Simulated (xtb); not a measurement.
# GFN2-xTB run of C4H13BN− (SMILES C[BH2-]N(C)CC)

Wanted: a geometry optimisation of C4H13BN−. 

Program for the calculation: xtb 6.7.1 later snapshot.

4 further runs of the same task are left out: 1 that didn't finish, 3 set aside as unsound or not needed.

## 1. Starting point

C4H13BN−: 19 atoms, total charge -1, spin state singlet. SMILES: `C[BH2-]N(C)CC`. The coordinates come from a GFN2-xTB relaxation. This is one conformer, not always the lowest. The run starts from this shape.

Some bond lengths: C1–B2 1.647 Å, B2–N3 1.572 Å, N3–C4 1.431 Å, N3–C5 1.433 Å, C5–C6 1.541 Å, C1–H7 1.092 Å, C1–H8 1.094 Å, C1–H9 1.093 Å, B2–H10 1.238 Å, B2–H11 1.221 Å, C4–H12 1.103 Å, C4–H13 1.115 Å, C4–H14 1.088 Å, C5–H15 1.118 Å, C5–H16 1.091 Å, C6–H17 1.089 Å. Some angles: C1–B2–N3 109.8°, B2–N3–C4 114.3°, B2–N3–C5 113.9°, C4–N3–C5 111.3°, N3–C5–C6 113.6°, C1–B2–H10 110.3°, C1–B2–H11 109.3°, N3–B2–H10 110.2°, N3–B2–H11 107.9°, B2–C1–H7 111.7°.

## 2. A geometry optimisation at GFN2-xTB

Input file .CHRG:

```
-1
```

Input file .UHF:

```
0
```

Input file geom.xyz:

```xyz
19

C     -0.64002000    -0.57909000    -2.25760000
B      0.70285000    -0.49462000    -1.30819000
N      0.28230000    -0.34217000     0.19907000
C      1.28798000    -0.74291000     1.13520000
C     -0.24910000     0.94771000     0.52557000
C     -1.24387000     0.92432000     1.70183000
H     -1.30430000    -1.38808000    -1.94701000
H     -0.36931000    -0.76989000    -3.30004000
H     -1.23581000     0.33782000    -2.25564000
H      1.41364000     0.45879000    -1.65285000
H      1.34001000    -1.53043000    -1.41673000
H      0.87954000    -0.86317000     2.15314000
H      2.13612000    -0.02261000     1.21324000
H      1.70006000    -1.70067000     0.82339000
H      0.55136000     1.68872000     0.77210000
H     -0.77762000     1.32644000    -0.35088000
H     -0.74978000     0.64182000     2.62985000
H     -2.02835000     0.19982000     1.49578000
H     -1.69570000     1.90821000     1.83979000
```

Started as:

```sh
$ xtb geom.xyz --opt vtight -P 1 | tee run.log
```

Standard output:

```text
* xtb version 6.7.1
[...]
          :  # basis functions                  37          :
[...]
          :  # electrons                        38          :
[...]
          :  Hamiltonian                  GFN2-xTB          :
[...]
          :  net charge                         -1          :
          :  unpaired electrons                  0          :
[...]
   *** convergence criteria satisfied after 11 iterations ***
[...]
   *** GEOMETRY OPTIMIZATION CONVERGED AFTER 22 ITERATIONS ***
[...]
   *** convergence criteria satisfied after 3 iterations ***
[...]
         ::                     SUMMARY                     ::
         :::::::::::::::::::::::::::::::::::::::::::::::::::::
         :: total energy             -19.539372873728 Eh    ::
         :: gradient norm              0.000078568441 Eh/a0 ::
         :: HOMO-LUMO gap             10.173580006412 eV    ::
         ::.................................................::
         :: SCC energy               -19.781860539184 Eh    ::
         :: -> isotropic ES            0.151726287544 Eh    ::
         :: -> anisotropic ES          0.025949757899 Eh    ::
         :: -> anisotropic XC          0.012934174217 Eh    ::
         :: -> dispersion             -0.014644357407 Eh    ::
         :: repulsion energy           0.242487665456 Eh    ::
         :: add. restraining           0.000000000000 Eh    ::
         :: total charge              -1.000000000000 e     ::
         :::::::::::::::::::::::::::::::::::::::::::::::::::::
[...]
        19        2.0000           -0.1269956              -3.4557 (HOMO)
        20                          0.2468766               6.7179 (LUMO)
[...]
     #   Z          covCN         q      C6AA      α(0)
     1   6          3.659    -0.152    23.756     6.995
     2   5          3.540     0.230    18.027     7.026
     3   7          2.646    -0.310    27.973     7.855
     4   6          3.707     0.019    20.391     6.455
     5   6          3.757     0.041    19.930     6.365
     6   6          3.749    -0.093    22.341     6.741
     7   1          0.924    -0.041     3.873     3.078
     8   1          0.924    -0.049     4.078     3.158
     9   1          0.924    -0.053     4.159     3.189
    10   1          0.902    -0.277    18.993     6.818
    11   1          0.914    -0.253    15.866     6.230
    12   1          0.923    -0.031     3.662     2.993
    13   1          0.921    -0.041     3.883     3.082
    14   1          0.925     0.007     2.937     2.680
[...]
     #   Z sym  total        # sym  WBO       # sym  WBO       # sym  WBO
 ---------------------------------------------------------------------------
     1   6      3.901 --     7      0.992     8      0.990     9      0.986
                             2      0.909
     2   5      3.580 --    11      0.912     1      0.909    10      0.900
                             3      0.825
     3   7      3.039 --     4      1.051     5      1.048     2      0.825
     4   6      3.998 --     3      1.051    14      0.983    12      0.973
                            13      0.962
     5   6      3.995 --     3      1.048     6      0.993    16      0.972
                            15      0.954
     6   6      3.996 --     5      0.993    18      0.990    19      0.990
                            17      0.988
     7   1      0.998 --     1      0.992
     8   1      0.997 --     1      0.990
[...]
molecular dipole:
                 x           y           z       tot (Debye)
 q only:       -0.905       0.640       1.781
   full:       -0.959       0.908       1.901       5.883
molecular quadrupole (traceless):
[...]
          | TOTAL ENERGY              -19.539372873728 Eh   |
          | GRADIENT NORM               0.000078568441 Eh/α |
          | HOMO-LUMO GAP              10.173580006412 eV   |
           -------------------------------------------------
[...]
```

Standard error:

```text
normal termination of xtb
```

It also wrote xtbopt.xyz:

```text
19
 energy: -19.539372873728 gnorm: 0.000078568441 xtb: 6.7.1
C           -0.61728039994718       -0.53056897298798       -2.28350274219709
B            0.70441696395740       -0.51898916489734       -1.30115951504010
N            0.26468253622997       -0.36513943511281        0.20069321943190
C            1.28529563856740       -0.72866450371944        1.13661620061445
C           -0.29407930119873        0.91708698543500        0.51081440697417
C           -1.22835527122140        0.90589102170577        1.73558032584094
H           -1.37372202814809       -1.23603195176178       -1.93379690703249
H           -0.34317815350311       -0.83250156715116       -3.29873118066167
H           -1.10751646955934        0.44339490809368       -2.37465641122552
H            1.46859172612570        0.40182672252344       -1.61977877729804
H            1.29291171436679       -1.58417937698440       -1.40418911944865
H            0.88452164541867       -0.85177658483076        2.15724878895984
H            2.11386351839387        0.01561869219351        1.20247846305251
H            1.72221671966574       -1.67810895953250        0.83035058755151
H            0.49039615251329        1.69394362471584        0.68938146913212
H           -0.87846026422865        1.24283364725297       -0.35098833178973
H           -0.67597589654361        0.70815452261624        2.65262154952787
H           -1.97806428344332        0.12796293403952        1.61075928028586
H           -1.73026454744542        1.86925745840217        1.84027869332220
```

Run time: 0.12 s. Hardware: 1 thread of Arm Neoverse V2, shared host.

Steps, from the record of the run:

```
step  energy from the first frame kept (eV)
   0                                 0.0000
   1                                -0.0001
   2                                -0.0003
   3                                -0.0006
   4                                -0.0008
   5                                -0.0011
   6                                -0.0013
   7                                -0.0014
   8                                -0.0014
   9                                -0.0015
  10                                -0.0016
  11                                -0.0016
  12                                -0.0016
  13                                -0.0017
  14                                -0.0017
  15                                -0.0017
  16                                -0.0017
  17                                -0.0017
  18                                -0.0017
  19                                -0.0017
  20                                -0.0017
  21                                -0.0017
```

After the run. Some bond lengths: C1–B2 1.647 Å, B2–N3 1.572 Å, N3–C4 1.432 Å, N3–C5 1.433 Å, C5–C6 1.540 Å, C1–H7 1.092 Å, C1–H8 1.094 Å, C1–H9 1.094 Å, B2–H10 1.238 Å, B2–H11 1.221 Å, C4–H12 1.103 Å, C4–H13 1.116 Å, C4–H14 1.089 Å, C5–H15 1.118 Å, C5–H16 1.091 Å, C6–H17 1.089 Å. Some angles: C1–B2–N3 110.2°, B2–N3–C4 113.6°, B2–N3–C5 113.8°, C4–N3–C5 111.3°, N3–C5–C6 113.7°, C1–B2–H10 110.3°, C1–B2–H11 109.3°, N3–B2–H10 110.2°, N3–B2–H11 107.5°, B2–C1–H7 111.7°.

## 3. What came out

At GFN2-xTB:

| quantity | value |
| --- | --- |
| total energy at the end | -19.53937 Eh |
| HOMO energy | -3.46 eV |
| LUMO energy | 6.72 eV |
| HOMO–LUMO gap | 10.17 eV |
| dispersion energy | -38.45 kJ/mol |
| mean polarisability (D4 model) | 86.4 bohr³ |

**Reading.** At the final geometry: Some bond lengths: C1–B2 1.647 Å, B2–N3 1.572 Å, N3–C4 1.432 Å, N3–C5 1.433 Å, C5–C6 1.540 Å, C1–H7 1.092 Å, C1–H8 1.094 Å, C1–H9 1.094 Å, B2–H10 1.238 Å, B2–H11 1.221 Å, C4–H12 1.103 Å, C4–H13 1.116 Å, C4–H14 1.089 Å, C5–H15 1.118 Å, C5–H16 1.091 Å, C6–H17 1.089 Å. Some angles: C1–B2–N3 110.2°, B2–N3–C4 113.6°, B2–N3–C5 113.8°, C4–N3–C5 111.3°, N3–C5–C6 113.7°, C1–B2–H10 110.3°, C1–B2–H11 109.3°, N3–B2–H10 110.2°, N3–B2–H11 107.5°, B2–C1–H7 111.7°. The optimisation took 22 steps and changed the energy by -0.002 eV. Mulliken charges run from -0.31 on N3 to +0.23 on B2.
